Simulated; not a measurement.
# Cs4W: one candidate of a structure search

The task: take a trial cell of Cs4W to zero force and stress.

Method: DFT PBE, scalar-relativistic, plane waves, PAW.

1 further run of the same task is left out (it didn't finish).

## (1) Starting point

Symmetry: Pm-3m, No. 221, cubic system. Conventional cell: a = 5.957 Å, b = 5.957 Å, c = 5.957 Å, α = 90.00°, β = 90.00°, γ = 90.00°. Cs (site symmetry m-3m) is surrounded by 6 Cs at 2.98 Å. Cs (site symmetry 4/mmm) is surrounded by 2 Cs at 2.98 Å. W (site symmetry m-3m) has 12 Cs at 4.21 Å as nearest neighbours.

Structure file:

```cif
data_structure
_symmetry_space_group_name_H-M 'P 1'
_symmetry_Int_Tables_number 1
_cell_length_a 5.9567
_cell_length_b 5.9567
_cell_length_c 5.9567
_cell_angle_alpha 90.000
_cell_angle_beta 90.000
_cell_angle_gamma 90.000
_cell_volume 211.35
loop_
_atom_site_label
_atom_site_type_symbol
_atom_site_fract_x
_atom_site_fract_y
_atom_site_fract_z
_atom_site_occupancy
Cs1 Cs 0.50000 0.50000 0.50000 1
Cs2 Cs 0.00000 0.50000 0.50000 1
Cs3 Cs 0.50000 0.00000 0.50000 1
Cs4 Cs 0.50000 0.50000 0.00000 1
W1 W 0.00000 0.00000 0.00000 1
```

A structure generator made this guess: species swapped into a database cell of Mn4N (Pm-3m, No. 221). The dimensions are guesses.

## (2) A first look at the guess

input.yaml

```yaml
crystal:
  lattice:
    - [5.95666485, 0.0, 0.0]
    - [0.0, 5.95666485, 0.0]
    - [0.0, 0.0, 5.95666485]
  atoms:
    - { symbol: Cs, position: [0.5, 0.5, 0.5] }
    - { symbol: Cs, position: [0.0, 0.5, 0.5] }
    - { symbol: Cs, position: [0.5, 0.0, 0.5] }
    - { symbol: Cs, position: [0.5, 0.5, 0.0] }
    - { symbol: W, position: [0.0, 0.0, 0.0] }
basis:
  ecutwfc: 420
kpoints:
  mp_grid: { grid: [4, 4, 4] }
hamiltonian:
  xc: pbe
scf:
  occupations: { method: gaussian, width: 0.1 }
  lower_state_search: "off"
output:
  forces: true
  stress: true
  eigenvalues: true
```

The run is started by

```
dft run input.yaml --threads 1 --pin off --max-ram 2048MiB --backend cpu --events-out ev --progress --plain --runs-dir out
```

What it wrote, cut to the lines that bear on the results:

```text
Warning: RAYON_NUM_THREADS=1 ignored (pool sized by the plan → 1); use --threads N
[...]
Pseudopotentials: kind: paw
Pseudopotential: Cs, paw, valence charge 9, recommended cutoff 420 eV (normal), Cs.paw
Pseudopotential: W, paw, valence charge 14, recommended cutoff 420 eV (normal), W.paw
Functional definition: PBE
[...]
Crystal: 5 atoms, lattice volume = 211.354 Å³
Basis set: ecut = 420 eV, 4139 PW (Γ), exchange–correlation on 80×80×80 points (8 copies of the dense FFT grid, shifted against one another)
Bands: 30, of which v1, the nominal top of the filled ones, is band 25 counted from 1 (24 counted from 0)
Symmetry: 48 space group operations
Space group: Pm-3m (ITA 221), of the structure as read, at distance tolerance 6.0e-5 Å
[...]
SCF converged after 8 iterations
Free energy (F): -33054.504728 eV
[...]
E sigma→0 (E₀):  -33054.469820 eV
Entropy (-TS):   -0.069816 eV (-13.963 meV/atom)
Fermi energy:    8.020316 eV
[...]
--- Forces (eV/Å), atoms counted from 1 ---
  atom   1  Cs     0.00000000     0.00000000    -0.00000000
  atom   2  Cs     0.00000000     0.00000000    -0.00000000
  atom   3  Cs     0.00000000    -0.00000000     0.00000000
  atom   4  Cs     0.00000000    -0.00000000    -0.00000000
  atom   5  W     -0.00000000     0.00000000    -0.00000000
[...]
--- Stress (GPa, compression-positive) ---
        8.157762       0.000000       0.000000
        0.000000       8.157762       0.000000
        0.000000       0.000000       8.157762
  P = ⅓ Tr σ = 8.1578 GPa (81.578 kbar)
--- Band table (eV; the first three rows and the last of 10) ---
[...]
```

Run time: 4.7 s. Hardware: 1 thread of Arm Neoverse V1, shared host; peak memory 0.41 GiB.

From the probe: pressure 8.2 GPa, largest force 0.00 eV/Å, gap on this mesh none (metal). A cheap, loose relaxation comes first.

## (3) A loose first relaxation

input.yaml, as its differences from that of step 2:

```diff
@@ -24 +24,6 @@
   eigenvalues: true
+relax:
+  adjacent_minimum: "off"
+  f_tol: 0.04
+  max_steps: 70
+  cell: { stress_tol: 0.4 }
```

The run is started by

```
dft run input.yaml --threads 1 --pin off --max-ram 2048MiB --backend cpu --events-out ev --progress --plain --runs-dir out
```

What it wrote:

```text
Warning: RAYON_NUM_THREADS=1 ignored (pool sized by the plan → 1); use --threads N
Engine: dft, aarch64-unknown-linux-gnu
Pseudopotentials: kind: paw
Pseudopotential: Cs, paw, valence charge 9, recommended cutoff 420 eV (normal), Cs.paw
Pseudopotential: W, paw, valence charge 14, recommended cutoff 420 eV (normal), W.paw
Functional definition: PBE
  parameter kappa = 0.804
  parameter beta = 0.06672455060314922
  exchange = pbe_x(kappa = kappa, mu = beta*pi^2/3)
  correlation = pbe_c(beta = beta)
Crystal: 5 atoms, lattice volume = 211.354 Å³
Basis set: ecut = 420 eV, 4139 PW (Γ), exchange–correlation on 80×80×80 points (8 copies of the dense FFT grid, shifted against one another)
Bands: 30, of which v1, the nominal top of the filled ones, is band 25 counted from 1 (24 counted from 0)
Symmetry: 48 space group operations
Space group: Pm-3m (ITA 221), of the structure as read, at distance tolerance 6.0e-5 Å
k-points: 10 of 64
Non-local potential: Cs, projectors of the file, l = 0: 3, l = 1: 2, l = 2: 2, l = 3: 2
Non-local potential: W, projectors of the file, l = 0: 3, l = 1: 2, l = 2: 2, l = 3: 1
PAW form: soft (Blöchl's): semilocal exchange-correlation on the pseudo side does not see the compensation charge
PAW one-centre angular grid: Cs, 194 points (default); XC on 64 Gauss nodes
PAW one-centre angular grid: W, 590 points (default); XC on 64 Gauss nodes
Initial density: superposition of atomic densities (neutral atoms: chi_scale 0, normalization atom), corrected by the library's trained network
Initial wavefunctions: pseudopotential atomic-orbital guess
Functional: x = pbe(κ = 0.804, μ = 0.2195149727645171), c = pbe(β = 0.06672455060314922)
SCF iter   1: F=—  HF=-33054.624948 eV  |F-HF|=—  |Δ(HF+E_count)|=         —  Δρ=1.98e-2  dr2=3.43e0  ethr=1.77e-3  ⟨swp⟩=9.4  Hψ=1629  notcnv=0
preconditioner: auto → Kerker (q_TF=auto, 2.146 Å⁻¹)  [metal: Δε(μ)=0.003 eV  Ē_g=7.935 eV  σ=0.100 eV  W_gap=0.02  n_scr=32 (ndim 8)  ℏωp=14.9 eV  f_vac=0.000  D(μ)=17.02/eV (n_scr^D=202)]
SCF iter   2: F=—  HF=-33054.507153 eV  |F-HF|=—  |Δ(HF+E_count)|=   1.18e-1  Δρ=5.13e-3  dr2=1.82e-1  ethr=1.77e-3  ⟨swp⟩=1.0  Hψ=380  notcnv=0
SCF iter   3: F=—  HF=-33054.503401 eV  |F-HF|=—  |Δ(HF+E_count)|=   3.75e-3  Δρ=1.80e-3  dr2=1.35e-2  ethr=3.63e-4  ⟨swp⟩=1.2  Hψ=304  notcnv=0
SCF iter   4: F=—  HF=-33054.504839 eV  |F-HF|=—  |Δ(HF+E_count)|=   1.44e-3  Δρ=5.85e-4  dr2=2.22e-3  ethr=2.70e-5  ⟨swp⟩=3.0  Hψ=529  notcnv=0
SCF iter   5: F=—  HF=-33054.504885 eV  |F-HF|=—  |Δ(HF+E_count)|=   4.57e-5  Δρ=1.40e-4  dr2=9.10e-5  ethr=4.44e-6  ⟨swp⟩=2.0  Hψ=330  notcnv=0
SCF iter   6: F=—  HF=-33054.504727 eV  |F-HF|=—  |Δ(HF+E_count)|=   1.58e-4  Δρ=5.51e-5  dr2=2.01e-5  ethr=1.82e-7  ⟨swp⟩=2.0  Hψ=502  notcnv=0
SCF iter   7: F=—  HF=-33054.504728 eV  |F-HF|=—  |Δ(HF+E_count)|=   1.30e-6  Δρ=1.47e-5  dr2=1.16e-6  ethr=4.01e-8  ⟨swp⟩=1.2  Hψ=302  notcnv=0
SCF iter   8: F=-33054.504728 eV  HF=-33054.504728 eV  |F-HF|=1.70e-8  |Δ(HF+E_count)|=   6.83e-8  Δρ=2.92e-6  dr2=3.04e-8  ethr=2.00e-10  ⟨swp⟩=8.6  Hψ=1377  notcnv=0
SCF 1 converged in 8 iterations: F = -33054.504728 eV  dr2 = 3.04e-8
relax step   1: F+E_penalty+E_count = -33054.50472813 eV  Δ(F+E_penalty+E_count) = +0.000e0 eV  max|allowed force component| = 3.860e-29 eV/Å  Δτ_max = 0.0000 Å  P = +8.158 GPa  Ω = 211.354 Å³  (8 SCF iters, dr2 threshold 1.00e-7 eV, accepted)
Crystal: 5 atoms, lattice volume = 243.795 Å³
Basis set: ecut = 420 eV, 4729 PW (Γ), exchange–correlation on 80×80×80 points (8 copies of the dense FFT grid, shifted against one another)
Initial density: handed on by an earlier stage of this run
Initial wavefunctions: those handed on with the density
SCF iter   1: F=—  HF=-33056.751061 eV  |F-HF|=—  |Δ(HF+E_count)|=         —  Δρ=4.21e-2  dr2=1.90e1  ethr=3.10e-3  ⟨swp⟩=8.8  Hψ=1463  notcnv=0
preconditioner: auto → Kerker (q_TF=auto, 2.095 Å⁻¹)  [metal: Δε(μ)=0.022 eV  Ē_g=7.842 eV  σ=0.100 eV  W_gap=0.12  n_scr=32 (ndim 8)  ℏωp=13.9 eV  f_vac=0.000  D(μ)=22.25/eV (n_scr^D=256)]
SCF iter   2: F=—  HF=-33055.663703 eV  |F-HF|=—  |Δ(HF+E_count)|=    1.09e0  Δρ=3.46e-3  dr2=1.58e-1  ethr=3.10e-3  ⟨swp⟩=2.6  Hψ=468  notcnv=0
SCF iter   3: F=—  HF=-33055.653635 eV  |F-HF|=—  |Δ(HF+E_count)|=   1.01e-2  Δρ=2.92e-3  dr2=4.75e-2  ethr=3.16e-4  ⟨swp⟩=1.6  Hψ=347  notcnv=0
SCF iter   4: F=—  HF=-33055.647889 eV  |F-HF|=—  |Δ(HF+E_count)|=   5.75e-3  Δρ=8.64e-4  dr2=1.01e-2  ethr=9.50e-5  ⟨swp⟩=2.0  Hψ=332  notcnv=0
SCF iter   5: F=—  HF=-33055.645847 eV  |F-HF|=—  |Δ(HF+E_count)|=   2.04e-3  Δρ=3.80e-4  dr2=1.15e-3  ethr=2.01e-5  ⟨swp⟩=3.0  Hψ=557  notcnv=0
SCF iter   6: F=—  HF=-33055.645796 eV  |F-HF|=—  |Δ(HF+E_count)|=   5.12e-5  Δρ=9.63e-5  dr2=1.28e-4  ethr=2.29e-6  ⟨swp⟩=2.0  Hψ=333  notcnv=0
SCF iter   7: F=—  HF=-33055.645593 eV  |F-HF|=—  |Δ(HF+E_count)|=   2.03e-4  Δρ=3.65e-5  dr2=9.58e-6  ethr=2.57e-7  ⟨swp⟩=2.3  Hψ=442  notcnv=0
SCF iter   8: F=-33055.645593 eV  HF=-33055.645593 eV  |F-HF|=5.62e-8  |Δ(HF+E_count)|=   7.51e-8  Δρ=8.07e-6  dr2=4.03e-7  ethr=1.00e-9  ⟨swp⟩=7.1  Hψ=1541  notcnv=0
SCF 2 converged in 8 iterations: F = -33055.645593 eV  dr2 = 4.03e-7
relax step   2: F+E_penalty+E_count = -33055.64559305 eV  Δ(F+E_penalty+E_count) = -1.141e0 eV  max|allowed force component| = 2.577e-30 eV/Å  Δτ_max = 0.0000 Å  P = +3.666 GPa  Ω = 243.795 Å³  energy of the carried Pulay correction = -7.079e-4 eV  (8 SCF iters, dr2 threshold 5.00e-7 eV, accepted)
Crystal: 5 atoms, lattice volume = 278.561 Å³
Basis set: ecut = 420 eV, 5449 PW (Γ), exchange–correlation on 80×80×80 points (8 copies of the dense FFT grid, shifted against one another)
SCF iter   1: F=—  HF=-33057.169973 eV  |F-HF|=—  |Δ(HF+E_count)|=         —  Δρ=3.90e-2  dr2=1.93e1  ethr=3.10e-3  ⟨swp⟩=8.7  Hψ=1442  notcnv=0
preconditioner: auto → Kerker (q_TF=auto, 2.049 Å⁻¹)  [metal: Δε(μ)=0.033 eV  Ē_g=7.856 eV  σ=0.100 eV  W_gap=0.19  n_scr=32 (ndim 8)  ℏωp=13.0 eV  f_vac=0.000  D(μ)=24.85/eV (n_scr^D=304)]
SCF iter   2: F=—  HF=-33056.170586 eV  |F-HF|=—  |Δ(HF+E_count)|=   9.99e-1  Δρ=3.42e-3  dr2=6.89e-2  ethr=3.10e-3  ⟨swp⟩=2.5  Hψ=463  notcnv=0
SCF iter   3: F=—  HF=-33056.172095 eV  |F-HF|=—  |Δ(HF+E_count)|=   1.51e-3  Δρ=1.83e-3  dr2=3.12e-2  ethr=1.38e-4  ⟨swp⟩=2.0  Hψ=345  notcnv=0
SCF iter   4: F=—  HF=-33056.167565 eV  |F-HF|=—  |Δ(HF+E_count)|=   4.53e-3  Δρ=2.13e-3  dr2=5.33e-2  ethr=6.24e-5  ⟨swp⟩=2.9  Hψ=574  notcnv=0
SCF iter   5: F=—  HF=-33056.167008 eV  |F-HF|=—  |Δ(HF+E_count)|=   5.57e-4  Δρ=1.40e-3  dr2=2.94e-2  ethr=6.24e-5  ⟨swp⟩=2.2  Hψ=366  notcnv=0
SCF iter   6: F=—  HF=-33056.166084 eV  |F-HF|=—  |Δ(HF+E_count)|=   9.24e-4  Δρ=1.63e-4  dr2=3.50e-4  ethr=5.88e-5  ⟨swp⟩=1.3  Hψ=341  notcnv=0
SCF iter   7: F=—  HF=-33056.166122 eV  |F-HF|=—  |Δ(HF+E_count)|=   3.77e-5  Δρ=1.08e-4  dr2=1.71e-4  ethr=7.01e-7  ⟨swp⟩=2.0  Hψ=453  notcnv=0
SCF iter   8: F=—  HF=-33056.166121 eV  |F-HF|=—  |Δ(HF+E_count)|=   1.32e-6  Δρ=5.53e-5  dr2=4.24e-5  ethr=3.42e-7  ⟨swp⟩=1.2  Hψ=302  notcnv=0
SCF iter   9: F=-33056.166120 eV  HF=-33056.166120 eV  |F-HF|=1.34e-7  |Δ(HF+E_count)|=   3.96e-7  Δρ=4.24e-6  dr2=2.14e-7  ethr=1.00e-9  ⟨swp⟩=6.8  Hψ=1412  notcnv=0
SCF 3 converged in 9 iterations: F = -33056.166120 eV  dr2 = 2.14e-7
relax step   3: F+E_penalty+E_count = -33056.16611997 eV  Δ(F+E_penalty+E_count) = -5.205e-1 eV  max|allowed force component| = 3.642e-30 eV/Å  Δτ_max = 0.0000 Å  P = +1.445 GPa  Ω = 278.561 Å³  energy of the carried Pulay correction = -1.363e-3 eV  (9 SCF iters, dr2 threshold 5.00e-7 eV, accepted)
[... 14 lines left out ...]
relax step   4: F+E_penalty+E_count = -33056.34276537 eV  Δ(F+E_penalty+E_count) = -1.766e-1 eV  max|allowed force component| = 4.181e-30 eV/Å  Δτ_max = 0.0000 Å  P = +0.658 GPa  Ω = 306.946 Å³  energy of the carried Pulay correction = -1.835e-3 eV  (10 SCF iters, dr2 threshold 5.00e-7 eV, accepted)
[... 14 lines left out ...]
relax step   5: F+E_penalty+E_count = -33056.44139106 eV  Δ(F+E_penalty+E_count) = -9.863e-2 eV  max|allowed force component| = 5.351e-30 eV/Å  Δτ_max = 0.0000 Å  P = +0.160 GPa  Ω = 349.425 Å³  energy of the carried Pulay correction = -2.454e-3 eV  (10 SCF iters, dr2 threshold 5.00e-7 eV, accepted)
[... 16 lines left out ...]
relax step   6: F+E_penalty+E_count = -33056.44907508 eV  Δ(F+E_penalty+E_count) = -7.684e-3 eV  max|allowed force component| = 5.621e-30 eV/Å  Δτ_max = 0.0000 Å  P = -0.014 GPa  Ω = 365.618 Å³  energy of the carried Pulay correction = -2.667e-3 eV  (12 SCF iters, accepted)
Basis set: ecut = 420 eV, 7123 PW (Γ), exchange–correlation on 96×96×96 points (8 copies of the dense FFT grid, shifted against one another)
Initial wavefunctions: pseudopotential atomic-orbital guess (no wavefunctions were taken with the density)
iter 1 solved again at ethr=2.72e-4 eV; its pass at ethr=3.10e-3 eV (dr2=1.36e-1 eV) is discarded
SCF iter   1: F=—  HF=-33056.542880 eV  |F-HF|=—  |Δ(HF+E_count)|=         —  Δρ=1.21e-3  dr2=4.04e-3  ethr=2.72e-4  ⟨swp⟩=1.6  Hψ=1793  notcnv=0
eigensolver tolerance schedule: the retry pair's looser diagonalisation over-reported the residual by 32.58 of it (diagonalisation noise at an unbounded share of the residual, at the tolerance the schedule requests for it); recorded, not acted on — ethr = c·dr2/N_el stays at c = 1.0e-1
preconditioner: auto → Kerker (q_TF=auto, 1.958 Å⁻¹)  [metal: Δε(μ)=0.009 eV  Ē_g=0.845 eV  σ=0.100 eV  W_gap=0.05  n_scr=32 (ndim 8)  ℏωp=6.1 eV  f_vac=0.000  D(μ)=30.79/eV (n_scr^D=364)]
SCF iter   2: F=—  HF=-33056.546095 eV  |F-HF|=—  |Δ(HF+E_count)|=   3.22e-3  Δρ=5.82e-4  dr2=2.86e-4  ethr=8.09e-6  ⟨swp⟩=3.2  Hψ=508  notcnv=0
SCF iter   3: F=—  HF=-33056.546904 eV  |F-HF|=—  |Δ(HF+E_count)|=   8.09e-4  Δρ=1.52e-4  dr2=1.86e-5  ethr=5.71e-7  ⟨swp⟩=2.1  Hψ=564  notcnv=0
SCF iter   4: F=—  HF=-33056.546914 eV  |F-HF|=—  |Δ(HF+E_count)|=   1.03e-5  Δρ=2.20e-5  dr2=4.62e-6  ethr=3.71e-8  ⟨swp⟩=2.1  Hψ=570  notcnv=0
SCF iter   5: F=—  HF=-33056.547067 eV  |F-HF|=—  |Δ(HF+E_count)|=   1.53e-4  Δρ=8.45e-6  dr2=7.86e-7  ethr=9.23e-9  ⟨swp⟩=1.3  Hψ=303  notcnv=0
SCF iter   6: F=—  HF=-33056.547067 eV  |F-HF|=—  |Δ(HF+E_count)|=   7.22e-9  Δρ=1.81e-6  dr2=6.01e-8  ethr=1.57e-9  ⟨swp⟩=2.2  Hψ=353  notcnv=0
SCF iter   7: F=—  HF=-33056.547067 eV  |F-HF|=—  |Δ(HF+E_count)|=   8.64e-9  Δρ=6.18e-7  dr2=4.15e-9  ethr=1.20e-10  ⟨swp⟩=2.3  Hψ=351  notcnv=0
SCF iter   8: F=-33056.547067 eV  HF=-33056.547067 eV  |F-HF|=1.16e-10  |Δ(HF+E_count)|=   1.72e-9  Δρ=1.89e-7  dr2=3.12e-10  ethr=6.40e-12  ⟨swp⟩=8.7  Hψ=1369  notcnv=0
SCF 7 converged in 8 iterations: F = -33056.547067 eV  dr2 = 3.12e-10
relax step   7: F+E_penalty+E_count = -33056.54706733 eV  Δ(F+E_penalty+E_count) = -9.799e-2 eV  max|allowed force component| = 2.866e-30 eV/Å  Δτ_max = 0.0000 Å  P = +0.397 GPa  Ω = 365.618 Å³  stress off target by 3.97e-1 GPa  SCF on the basis re-selected at this cell (its energy is not comparable with the rows above)  (8 SCF iters)
basis re-selected at this cell: Δ(F+E_penalty+E_count) = -9.799e-2 eV, ΔP = +0.410 GPa vs the last step (what re-selecting the basis moved, of the pressure what is left beyond the Pulay correction that the steps carried, after the strain that the cell walked since its last selection, with what the two solves' SCF thresholds leave and, on support functions, any second-order correction that the steps lacked; it is no measure of the basis error at this ecutwfc). The dense FFT grid was sized anew with the basis: this SCF ran on 48×48×48 points, the steps before it on 40×40×40, so part of this shift can come from that change (see relax.cell in the input reference). This SCF's stress stands 3.97e-1 GPa from its target on what of the cell is left free (relax.cell.stress_tol is 4.00e-1 GPa) and its largest allowed force component is 2.87e-30 eV/Å (relax.f_tol is 4.00e-2 eV/Å): within both
SCF converged after 8 iterations
Free energy (F): -33056.547067 eV
Harris-Foulkes:  -33056.547067 eV  (|F-HF|=1.16e-10)
Internal energy: -33056.393465 eV  (E = F + TS)
E sigma→0 (E₀):  -33056.470266 eV
Entropy (-TS):   -0.153603 eV (-30.721 meV/atom)
Fermi energy:    4.003148 eV
--- Per-component energies (eV) ---
  E_band       = -635.875659
  E_kinetic    = 1008.823046
  E_local      = -3057.870111  (includes V_loc(G=0)·N_el)
  E_nonlocal   = 129.065221
  E_hartree    = 1111.312762
  E_xc         = -952.628000
  E_vxc        = -729.486325  (∫ρ·V_xc dr)
  E_paw        = -28830.650675  (= ΣΔE_a)
  E_vpaw       = -209.033182  (= ΣTr[D̂ρ^β])
  E_aug_tail   = -0.000067  (compensation charges beyond the density's cutoff)
  E_ewald      = -2464.445640
  E_smearing   = -0.153603  (= −TS)
  E_closure    = -0.000000  (closes the sum)
  Σ components = -33056.547067   (vs F -33056.547067, Δ=0.00e0)
--- Forces (eV/Å), atoms counted from 1 ---
  atom   1  Cs    -0.00000000     0.00000000    -0.00000000
  atom   2  Cs    -0.00000000     0.00000000    -0.00000000
  atom   3  Cs    -0.00000000    -0.00000000    -0.00000000
  atom   4  Cs    -0.00000000    -0.00000000    -0.00000000
  atom   5  W     -0.00000000    -0.00000000     0.00000000
  max |Σ_I F_I| component: 1.14e-29 eV/Å
--- Stress (GPa, compression-positive) ---
        0.396556      -0.000000       0.000000
       -0.000000       0.396556      -0.000000
        0.000000      -0.000000       0.396556
  P = ⅓ Tr σ = 0.3966 GPa (3.966 kbar)
--- Band table (eV; the first three rows and the last of 10) ---
  k-point 0: bands = ["-70.0015", "-34.2128", "-34.2128", "-34.2128", "-20.7333", "-19.7998", "-19.7998", "-19.7457", "-8.3072", "-8.3072", "-8.3072", "-6.5213", "-6.5213", "-6.5213", "-6.5108", "-6.5108", "-6.5108", "-6.0294", "-6.0294", "-6.0294", "1.5390", "3.7003", "3.7003", "3.7003", "3.8222", "3.8222", "3.8513", "4.3261", "4.3261", "4.3261"]
  k-point 1: bands = ["-70.0015", "-34.2128", "-34.2128", "-34.2128", "-20.7246", "-19.8036", "-19.7998", "-19.7551", "-8.3022", "-8.3022", "-8.0686", "-6.5541", "-6.5254", "-6.5254", "-6.5146", "-6.5146", "-6.5124", "-6.3567", "-6.0327", "-6.0327", "1.7100", "3.5878", "3.7868", "3.8465", "3.8465", "3.8929", "3.9745", "4.2313", "4.3431", "4.3431"]
  k-point 2: bands = ["-70.0015", "-34.2128", "-34.2128", "-34.2128", "-20.7157", "-19.8090", "-19.7998", "-19.7630", "-8.2971", "-8.2971", "-7.6602", "-6.9410", "-6.5320", "-6.5320", "-6.5160", "-6.5160", "-6.5140", "-6.4929", "-6.0359", "-6.0359", "1.9406", "3.2151", "3.9647", "4.0016", "4.0072", "4.0270", "4.0270", "4.0752", "4.3210", "4.3210"]
  k-point 9: bands = ["-70.0015", "-34.2128", "-34.2128", "-34.2128", "-20.6784", "-19.8090", "-19.8090", "-19.8090", "-7.6206", "-7.6206", "-7.6206", "-7.0091", "-6.9052", "-6.9052", "-6.6223", "-6.6223", "-6.6223", "-6.4439", "-6.4439", "-6.4439", "2.0658", "3.7617", "3.7617", "3.7617", "4.1354", "4.1354", "4.6788", "4.6788", "4.6788", "5.1459"]
--- Relaxed structure (6 steps of the walk, 6 accepted, 1 SCFs on fresh bases) ---
  F+E_penalty+E_count = -33056.54706733 eV   max|allowed force component| = 2.866e-30 eV/Å   (the final SCF, on the basis selected at the relaxed cell)
  cell:  # Å, volume = 365.6181 Å³
    - [7.1506009713289025, -2.5679065925163142e-33, -2.5679065925163146e-33]
    - [4.493836536903546e-34, 7.1506009713289025, 2.5679065925163143e-34]
    - [-2.5679065925163146e-33, 2.5679065925163143e-34, 7.1506009713289025]
  atoms:
    - { symbol: Cs, position: [0.5, 0.5, 0.5] }
    - { symbol: Cs, position: [3.912214790307886e-34, 0.5, 0.5] }
    - { symbol: Cs, position: [0.5, 7.544215849134121e-36, 0.5] }
    - { symbol: Cs, position: [0.5, 0.5, -4.4187549973207427e-35] }
    - { symbol: W, position: [-7.220892312664454e-35, -1.4010686576689937e-35, -3.3410098760205933e-35] }
```

Wall time 39 s (1 thread of Arm Neoverse V1, shared host); peak memory 0.53 GiB.

The steps of the relaxation:

| step | energy from step 1 (eV/cell) | largest force component (eV/Å) | pressure (GPa) | volume (Å³) |
| --- | --- | --- | --- | --- |
| 1 | 0.0000 | 0.0000 | 8.16 | 211.35 |
| 2 | -1.1409 | 0.0000 | 3.67 | 243.80 |
| 3 | -1.6614 | 0.0000 | 1.44 | 278.56 |
| 4 | -1.8380 | 0.0000 | 0.66 | 306.95 |
| 5 | -1.9367 | 0.0000 | 0.16 | 349.42 |
| 6 | -1.9443 | 0.0000 | -0.01 | 365.62 |
| 7 | -2.0423 | 0.0000 | 0.40 | 365.62 |

Step 1 is the start. Step 7 repeats the geometry before it on a plane-wave basis chosen anew for that cell, so its energy need not be comparable with the rows above.

|  | before | after | change |
| --- | --- | --- | --- |
| a (Å) | 5.957 | 7.151 | +20.0 % |
| b (Å) | 5.957 | 7.151 | +20.0 % |
| c (Å) | 5.957 | 7.151 | +20.0 % |
| volume (Å³/atom) | 42.27 | 73.12 | +73.0 % |
| shortest distance (Å) | 2.978 | 3.575 | +20.0 % |
| space group (0.01 Å) | Pm-3m | Pm-3m | same |

Forces and stress were held to the start's 48 operations: a distortion of lower symmetry was not tested.

[end of part 1 of 3]
